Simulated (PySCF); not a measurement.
# CH₅Al₂Cl₂F: NMR shifts at several levels of theory, part 2 of 2

PySCF 2.14.0. Atoms count from 0.

### 9 Nuclear shieldings: PBE0/aug-cc-pVDZ

What the job is given:

```
{"job": {"kind": "nmr", "xc": "PBE0", "basis": "aug-cc-pVDZ", "pop": true}, "charge": 0, "multiplicity": 1}
C     -2.145235     0.153613     0.588145
Al    -0.383681     0.944664     0.387024
Cl     1.156692    -0.166413     1.762505
Al     2.314666    -0.830892    -0.090502
F      2.232494    -2.491053    -0.148987
Cl     0.693311    -0.002863    -1.465648
H     -2.438064    -0.407501    -0.313930
H     -2.176505    -0.550193     1.435181
H     -2.910152     0.926869     0.765364
H      0.035821     2.465456     0.406964
H      3.664610    -0.056890    -0.259268
```

Method: GIAO PBE0/aug-cc-pVDZ NMR shielding, non-relativistic, gas phase.

Log:

```text
coarse grid: 11768 points
cycle   1  E = -1545.6869401372  dE =  2.111e-01  |g| = 6.768e-01  |ddm| = 6.245e+00
cycle   2  E = -1545.5630133357  dE =  1.239e-01  |g| = 1.095e+00  |ddm| = 2.757e+00
cycle   3  E = -1545.7812383275  dE = -2.182e-01  |g| = 1.062e-01  |ddm| = 1.401e+00
cycle   4  E = -1545.7835500585  dE = -2.312e-03  |g| = 3.188e-02  |ddm| = 2.472e-01
cycle   5  E = -1545.7837996773  dE = -2.496e-04  |g| = 6.879e-03  |ddm| = 6.858e-02
cycle   6  E = -1545.7838129690  dE = -1.329e-05  |g| = 1.431e-03  |ddm| = 1.883e-02
cycle   7  E = -1545.7838135715  dE = -6.025e-07  |g| = 3.070e-04  |ddm| = 3.765e-03
final grid: 96944 points
cycle   8  E = -1545.8104246805  dE = -1.378e-05  |g| = 4.957e-03  |ddm| = 6.407e-02
cycle   9  E = -1545.8104218634  dE =  2.817e-06  |g| = 5.978e-03  |ddm| = 2.075e-02
cycle  10  E = -1545.8104312668  dE = -9.403e-06  |g| = 3.740e-04  |ddm| = 1.099e-02
cycle  11  E = -1545.8104312961  dE = -2.931e-08  |g| = 1.163e-04  |ddm| = 8.127e-04
cycle  12  E = -1545.8104312980  dE = -1.888e-09  |g| = 4.656e-05  |ddm| = 2.216e-04
cycle  13  E = -1545.8104312984  dE = -4.802e-10  |g| = 6.610e-06  |ddm| = 8.634e-05
converged SCF energy = -1545.8104312984

GIAO shielding tensors (ppm)
atom      isotropic    diamagn.    paramagn.     s11        s22        s33       span
  0 C      201.701     197.048       4.653    195.204    200.298    209.601     14.397
  1 Al     453.982     796.696    -342.714    373.315    409.555    579.074    205.759
  2 Cl     899.586    1149.383    -249.798    804.803    910.990    982.964    178.162
  3 Al     520.462     797.957    -277.495    479.097    501.033    581.256    102.159
  4 F      348.977     467.517    -118.540    305.869    343.065    397.997     92.128
  5 Cl     898.782    1150.415    -251.633    803.958    910.063    982.326    178.368
  6 H       31.370      23.842       7.529     26.815     30.063     37.232     10.416
  7 H       31.357      24.578       6.779     26.821     30.067     37.182     10.361
  8 H       31.470      29.521       1.949     27.484     27.775     39.151     11.668
  9 H       26.277      25.379       0.898     22.870     23.885     32.078      9.208
 10 H       26.634      26.687      -0.052     23.215     23.520     33.168      9.953
```

Wall time 47 s (1 thread of Arm Neoverse N1, shared host); peak memory 0.94 GiB.

This run: δ C0 -6.6, Al1 87.1, Al3 20.6, Cl2 68, H9 5.12, H10 4.76 ppm (means over like atoms).

### 10 Nuclear shieldings: PBE0/IGLO-III

The job, as its differences from that of step 9:

```diff
@@ -1,2 +1,2 @@
-{"job": {"kind": "nmr", "xc": "PBE0", "basis": "aug-cc-pVDZ", "pop": true}, "charge": 0, "multiplicity": 1}
+{"job": {"kind": "nmr", "xc": "PBE0", "basis": "IGLO-III", "pop": true}, "charge": 0, "multiplicity": 1}
 C     -2.145235     0.153613     0.588145
```

Method: GIAO PBE0/IGLO-III NMR shielding, non-relativistic, gas phase.

Log:

```text
coarse grid: 11768 points
cycle   1  E = -1545.7559335599  dE =  4.529e-02  |g| = 7.752e-01  |ddm| = 2.612e+00
cycle   2  E = -1545.6110778584  dE =  1.449e-01  |g| = 1.231e+00  |ddm| = 8.788e-01
cycle   3  E = -1545.8578052575  dE = -2.467e-01  |g| = 1.270e-01  |ddm| = 5.165e-01
cycle   4  E = -1545.8600114110  dE = -2.206e-03  |g| = 5.844e-02  |ddm| = 9.534e-02
cycle   5  E = -1545.8607083708  dE = -6.970e-04  |g| = 8.166e-03  |ddm| = 3.395e-02
cycle   6  E = -1545.8607214289  dE = -1.306e-05  |g| = 2.914e-03  |ddm| = 7.503e-03
cycle   7  E = -1545.8607229189  dE = -1.490e-06  |g| = 5.292e-04  |ddm| = 2.247e-03
final grid: 96944 points
cycle   8  E = -1545.8875315005  dE = -9.301e-05  |g| = 6.323e-03  |ddm| = 2.915e-02
cycle   9  E = -1545.8875293771  dE =  2.123e-06  |g| = 6.296e-03  |ddm| = 7.434e-03
cycle  10  E = -1545.8875380366  dE = -8.660e-06  |g| = 7.586e-04  |ddm| = 3.993e-03
cycle  11  E = -1545.8875381644  dE = -1.278e-07  |g| = 2.013e-04  |ddm| = 5.954e-04
cycle  12  E = -1545.8875381719  dE = -7.456e-09  |g| = 5.434e-05  |ddm| = 1.816e-04
cycle  13  E = -1545.8875381724  dE = -4.966e-10  |g| = 1.771e-05  |ddm| = 3.232e-05
converged SCF energy = -1545.8875381724

GIAO shielding tensors (ppm)
atom      isotropic    diamagn.    paramagn.     s11        s22        s33       span
  0 C      190.925     250.924     -59.999    184.215    189.768    198.792     14.578
  1 Al     399.613     798.506    -398.894    310.924    340.270    547.645    236.721
  2 Cl     868.850    1150.802    -281.952    783.384    877.188    945.978    162.594
  3 Al     472.317     795.312    -322.995    416.469    446.933    553.547    137.078
  4 F      335.185     472.747    -137.562    287.826    320.068    397.660    109.835
  5 Cl     868.083    1151.202    -283.120    782.620    875.874    945.755    163.135
  6 H       31.452      29.453       2.000     26.811     30.231     37.314     10.503
  7 H       31.438      28.963       2.475     26.818     30.228     37.268     10.449
  8 H       31.532      27.729       3.803     27.512     27.854     39.229     11.717
  9 H       26.356      28.628      -2.272     23.010     23.927     32.131      9.120
 10 H       26.701      27.981      -1.280     23.391     23.661     33.050      9.659
```

It took 72 s on 1 thread of Arm Neoverse N1, shared host; peak memory 1.1 GiB.

This run: δ C0 -7.2, Al1 85.3, Al3 12.6, Cl2 76, H9 5.02, H10 4.67 ppm (means over like atoms).

### 11 Nuclear shieldings: PBE0/pcSseg-0

The job, as its differences from that of step 10:

```diff
@@ -1,2 +1,2 @@
-{"job": {"kind": "nmr", "xc": "PBE0", "basis": "IGLO-III", "pop": true}, "charge": 0, "multiplicity": 1}
+{"job": {"kind": "nmr", "xc": "PBE0", "basis": "pcSseg-0", "pop": true}, "charge": 0, "multiplicity": 1}
 C     -2.145235     0.153613     0.588145
```

Method: GIAO PBE0/pcSseg-0 NMR shielding, non-relativistic, gas phase.

Log:

```text
coarse grid: 11768 points
cycle   1  E = -1543.6422997576  dE =  4.405e-02  |g| = 6.800e-01  |ddm| = 3.182e+00
cycle   2  E = -1543.5435915119  dE =  9.871e-02  |g| = 1.063e+00  |ddm| = 1.897e+00
cycle   3  E = -1543.7387320423  dE = -1.951e-01  |g| = 1.154e-01  |ddm| = 1.156e+00
cycle   4  E = -1543.7415015248  dE = -2.769e-03  |g| = 2.855e-02  |ddm| = 1.583e-01
cycle   5  E = -1543.7416774903  dE = -1.760e-04  |g| = 8.942e-03  |ddm| = 3.677e-02
cycle   6  E = -1543.7416989478  dE = -2.146e-05  |g| = 1.555e-03  |ddm| = 1.155e-02
cycle   7  E = -1543.7416995159  dE = -5.681e-07  |g| = 3.293e-04  |ddm| = 2.530e-03
final grid: 96944 points
cycle   8  E = -1543.8783722588  dE = -8.398e-06  |g| = 4.329e-03  |ddm| = 1.155e-02
cycle   9  E = -1543.8783700717  dE =  2.187e-06  |g| = 5.476e-03  |ddm| = 8.926e-03
cycle  10  E = -1543.8783761399  dE = -6.068e-06  |g| = 4.110e-04  |ddm| = 5.209e-03
cycle  11  E = -1543.8783761705  dE = -3.060e-08  |g| = 6.913e-05  |ddm| = 4.659e-04
cycle  12  E = -1543.8783761715  dE = -1.056e-09  |g| = 2.973e-05  |ddm| = 1.112e-04
cycle  13  E = -1543.8783761718  dE = -2.074e-10  |g| = 4.057e-06  |ddm| = 3.772e-05
converged SCF energy = -1543.8783761718

GIAO shielding tensors (ppm)
atom      isotropic    diamagn.    paramagn.     s11        s22        s33       span
  0 C      197.575     258.337     -60.762    188.807    198.036    205.882     17.075
  1 Al     353.293     793.301    -440.008    254.534    295.916    509.429    254.895
  2 Cl     952.611    1148.809    -196.199    849.356    948.058   1060.418    211.062
  3 Al     434.890     790.628    -355.739    378.152    405.522    520.995    142.843
  4 F      318.934     471.440    -152.506    263.708    332.966    360.127     96.419
  5 Cl     952.364    1148.670    -196.306    848.453    947.802   1060.837    212.384
  6 H       32.724      30.552       2.172     27.723     31.358     39.092     11.370
  7 H       32.717      30.441       2.276     27.728     31.375     39.047     11.319
  8 H       32.671      30.078       2.594     28.285     28.991     40.738     12.453
  9 H       27.220      28.862      -1.642     24.072     24.476     33.112      9.041
 10 H       27.489      28.045      -0.556     23.917     24.082     34.469     10.552
```

Wall time 12 s (1 thread of Arm Neoverse N1, shared host); peak memory 0.49 GiB.

Key values: δ C0 -4.1, Al1 122.6, Al3 41.0, Cl2 0, H9 5.61, H10 5.34 ppm (means over like atoms).

### 12 Nuclear shieldings: PBE0/pcSseg-2

The job, as its differences from that of step 11:

```diff
@@ -1,2 +1,2 @@
-{"job": {"kind": "nmr", "xc": "PBE0", "basis": "pcSseg-0", "pop": true}, "charge": 0, "multiplicity": 1}
+{"job": {"kind": "nmr", "xc": "PBE0", "basis": "pcSseg-2", "pop": true}, "charge": 0, "multiplicity": 1}
 C     -2.145235     0.153613     0.588145
```

Level: GIAO PBE0/pcSseg-2 NMR shielding, non-relativistic, gas phase.

Log:

```text
coarse grid: 11768 points
cycle   1  E = -1545.7983362113  dE =  1.496e-01  |g| = 7.509e-01  |ddm| = 2.552e+00
cycle   2  E = -1545.6575915623  dE =  1.407e-01  |g| = 1.212e+00  |ddm| = 9.975e-01
cycle   3  E = -1545.9014433349  dE = -2.439e-01  |g| = 1.177e-01  |ddm| = 6.286e-01
cycle   4  E = -1545.9037804171  dE = -2.337e-03  |g| = 4.300e-02  |ddm| = 9.449e-02
cycle   5  E = -1545.9041589790  dE = -3.786e-04  |g| = 8.056e-03  |ddm| = 2.897e-02
cycle   6  E = -1545.9041724904  dE = -1.351e-05  |g| = 2.529e-03  |ddm| = 7.952e-03
cycle   7  E = -1545.9041737007  dE = -1.210e-06  |g| = 4.828e-04  |ddm| = 2.069e-03
final grid: 96944 points
cycle   8  E = -1545.9201315812  dE = -7.179e-05  |g| = 7.061e-03  |ddm| = 1.954e-02
cycle   9  E = -1545.9201299713  dE =  1.610e-06  |g| = 6.236e-03  |ddm| = 7.566e-03
cycle  10  E = -1545.9201382674  dE = -8.296e-06  |g| = 1.067e-03  |ddm| = 4.511e-03
cycle  11  E = -1545.9201385364  dE = -2.690e-07  |g| = 1.792e-04  |ddm| = 7.614e-04
cycle  12  E = -1545.9201385432  dE = -6.741e-09  |g| = 4.593e-05  |ddm| = 1.802e-04
cycle  13  E = -1545.9201385435  dE = -3.292e-10  |g| = 2.125e-05  |ddm| = 3.443e-05
converged SCF energy = -1545.9201385435

GIAO shielding tensors (ppm)
atom      isotropic    diamagn.    paramagn.     s11        s22        s33       span
  0 C      191.242     243.659     -52.417    184.332    190.331    199.062     14.730
  1 Al     395.124     793.819    -398.695    306.608    335.982    542.783    236.175
  2 Cl     871.733    1150.410    -278.677    787.279    880.561    947.359    160.080
  3 Al     468.272     792.224    -323.952    413.080    443.140    548.596    135.516
  4 F      335.454     466.148    -130.694    286.224    319.708    400.429    114.205
  5 Cl     871.096    1151.012    -279.916    786.504    879.441    947.342    160.838
  6 H       31.372      30.019       1.353     26.676     29.991     37.447     10.771
  7 H       31.357      29.663       1.694     26.674     29.995     37.403     10.729
  8 H       31.348      28.553       2.796     27.159     27.616     39.269     12.110
  9 H       26.488      28.726      -2.238     23.093     24.126     32.245      9.152
 10 H       26.757      27.406      -0.649     23.365     23.731     33.176      9.811
```

Wall time 92 s (1 thread of Arm Neoverse N1, shared host); peak memory 1.3 GiB.

This run: δ C0 -7.1, Al1 90.1, Al3 17.0, Cl2 69, H9 4.76, H10 4.49 ppm (means over like atoms).

### 13 Run by run: NMR shifts

Shifts (ppm) of some atoms, chosen among heavy atoms and hydrogens apart, means over like atoms, with basis size and wall time:

```csv
run,C0,H9,H10,Al1,Al3,Cl2,F4,functions,time
PBE0/6-31G*,-4.8,5.27,4.93,84.2,19.2,33,-124.8,110,20 s
"PBE0/6-311+G(2d,p)",-6.6,5.04,4.73,95.3,22.0,83,-165.0,224,53 s
PBE0/def2-SVP,-6.3,4.76,4.33,80.4,15.2,57,-111.2,125,21 s
PBE0/def2-TZVP,-6.6,5.10,4.76,89.8,16.7,72,-149.5,240,60 s
PBE0/cc-pVDZ,-5.5,4.83,4.36,81.2,19.3,67,-125.7,125,23 s
PBE0/cc-pVTZ,-7.0,4.88,4.55,91.5,20.6,74,-147.6,266,72 s
PBE0/aug-cc-pVDZ,-6.6,5.12,4.76,87.1,20.6,68,-154.8,199,47 s
PBE0/IGLO-III,-7.2,5.02,4.67,85.3,12.6,76,-160.6,296,72 s
PBE0/pcSseg-0,-4.1,5.61,5.34,122.6,41.0,0,-140.6,80,12 s
PBE0/pcSseg-2,-7.1,4.76,4.49,90.1,17.0,69,-159.6,314,92 s
```

### 14 Results

What follows sums up all 2 parts.

```
                                                              quantity                  value
                                  rotational constants (main isotopes)   1.99, 1.12, 0.88 GHz
                                  13C shifts against TMS (PBE0/6-31G*)               -4.8 ppm
  1H shifts against TMS (PBE0/6-31G*, means over atoms taken as alike)  5.27, 4.93, -0.13 ppm
                               27Al shifts against AlH4- (PBE0/6-31G*)         84.2, 19.2 ppm
35Cl shifts against HCl (PBE0/6-31G*, means over atoms taken as alike)                 33 ppm
                                19F shifts against CFCl3 (PBE0/6-31G*)             -124.8 ppm
                                             range of the shift of Cl2            0 to 83 ppm
```

Single values in the summary come from the first run of each kind that ended normally (PBE0/6-31G*), which need not be the best level. The optimisation took 10 steps and gained 0.393 eV; among the close pairs (by a distance rule), Al1–Cl2 changed most, from 2.204 to 2.345 Å. At PBE0/6-31G*: Shielding is most anisotropic at Al1 (span 208 ppm, paramagnetic term -346 ppm). In ppm, Cl2 (with its like atoms) moves most: its shift spreads over 83 ppm, from 0 (PBE0/pcSseg-0) to 83 (PBE0/6-311+G(2d,p)).
